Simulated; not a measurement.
# CoPdPtO2: two electronic states of one cell

An SCF can end in more than one state. 

Program: an electronic-structure code. Level of theory: DFT, PBE, with U = 3.32 eV and J = 0.7 eV on Co d, U = 1.38 eV and J = 0.93 eV on Pd d, plane waves, PAW. These are calculated values, not measurements.

### Step 1. The cell

Cell: a = 3.093 Å, b = 3.087 Å, c = 6.722 Å, α = 103.62°, β = 103.56°, γ = 59.88°. Nearest neighbours (Å): Pd1: 2 O at 2.02 to 2.22, 1 Pt at 2.26; Co2: 6 O at 2.02 to 2.18, 1 Pt at 2.29; O3: 3 Pt at 1.61 to 2.25, 3 Co at 2.13 to 2.18, 1 Pd at 2.22; O4: 3 Co at 2.02 to 2.11, 1 Pd at 2.02; Pt5: 3 O at 1.61 to 2.25.

Structure file:

```cif
data_structure
_symmetry_space_group_name_H-M 'P 1'
_symmetry_Int_Tables_number 1
_cell_length_a 3.0932
_cell_length_b 3.0871
_cell_length_c 6.7220
_cell_angle_alpha 103.619
_cell_angle_beta 103.562
_cell_angle_gamma 59.883
_cell_volume 53.44
loop_
_atom_site_label
_atom_site_type_symbol
_atom_site_fract_x
_atom_site_fract_y
_atom_site_fract_z
_atom_site_occupancy
Pd1 Pd 0.01333 0.98626 0.99284 1
Co1 Co 0.51173 0.50322 0.52316 1
O1 O 0.11393 0.09644 0.33655 1
O2 O 0.87475 0.90523 0.68037 1
Pt1 Pt 0.72203 0.87656 0.24536 1
```

The states: A, Co2 up (collinear spin); B, no atom with a moment over 0.3 μB (no spin polarisation). Each run reads its own saved solution as saved_state.

### Step 2. State A: the run

Contents of input.yaml:

```yaml
crystal:
  lattice:
    - [1.545416, 2.679467, -0.006889]
    - [-1.539265, 2.675916, -0.008682]
    - [0.001707, -1.80396, 6.475365]
  atoms:
    - { symbol: Pd, position: [0.013333, 0.986262, 0.992841] }
    - { symbol: Co, position: [0.511731, 0.50322, 0.523156] }
    - { symbol: O, position: [0.113931, 0.096442, 0.336546] }
    - { symbol: O, position: [0.874749, 0.905228, 0.680374] }
    - { symbol: Pt, position: [0.722027, 0.876562, 0.245362] }
kpoints:
  mp_grid: { grid: [7, 7, 3], shift: [0.0, 0.0, 0.5] }
magnetization:
  spin_polarized: true
scf:
  occupations: { method: gaussian, width: 0.2615 }
  lower_state_search: "off"
  max_iter: 200
hamiltonian:
  pseudopotentials: { kind: paw }
  xc: pbe
  hubbard:
    projectors: all-electron-ortho-atomic
    sites:
      - { species: Co, l: d, u: 3.32, j: 0.7 }
      - { species: Pd, l: d, u: 1.38, j: 0.93 }
    double_counting: amf
basis:
  ecutwfc: 420
  fft_grid_basis: typed
output:
  forces: true
  stress: true
  eigenvalues: true
  populations: true
  elf: true
  write_potential: true
  volumetric_format: npy
  dos:
    e_range: [-12, 8]
    de: 0.05
    projected: { site_lists: { Co: [Co], O: [O], Pd: [Pd], Pt: [Pt] } }
checkpoint:
  read: saved_state
```

### Step 4. Run from state B

Edit input.yaml of step 2 so:

```diff
@@ -14,3 +14,3 @@
 magnetization:
-  spin_polarized: true
+  spin_polarized: false
 scf:
```

(Steps that only read results are left out.)

**Question.** What will these runs give? Wanted: for each run, free energy; largest site moment; size of the net moment; gap; pressure; largest force.

The runs gave:

| state | free energy (meV/atom) | largest site moment (μB) | size of the net moment (μB/cell) | gap (eV) | pressure (GPa) | largest force (eV/Å) | SCF cycles |
| --- | --- | --- | --- | --- | --- | --- | --- |
| A | 0.0 | 0.90 | 0.96 | metal | 94.5 | 14.92 | 22 |
| B | 150.2 | – | – | metal | 90.0 | 15.57 | 11 |

State A wins by 150.2 meV per atom over B. At the same volume their pressures differ by 4.6 GPa, the state with the larger moments having the higher pressure, so it wants the larger volume, as magnetism tends to expand a lattice. Not all runs allow spin: where it is off, the gap in energy is mostly the cost of forbidding moments, not two ends of one search.

Limits of this run: an odd count of electrons without spin polarisation forces a partly filled band; the k mesh is coarse if the cell is a metal; atoms or cell far from equilibrium; wide smearing.

Cost: of two timed runs behind this (inputs of 5 atoms), the shorter took 32 s of wall time and the longer 1.9 min, on one thread (processor not recorded). The program was a development build.
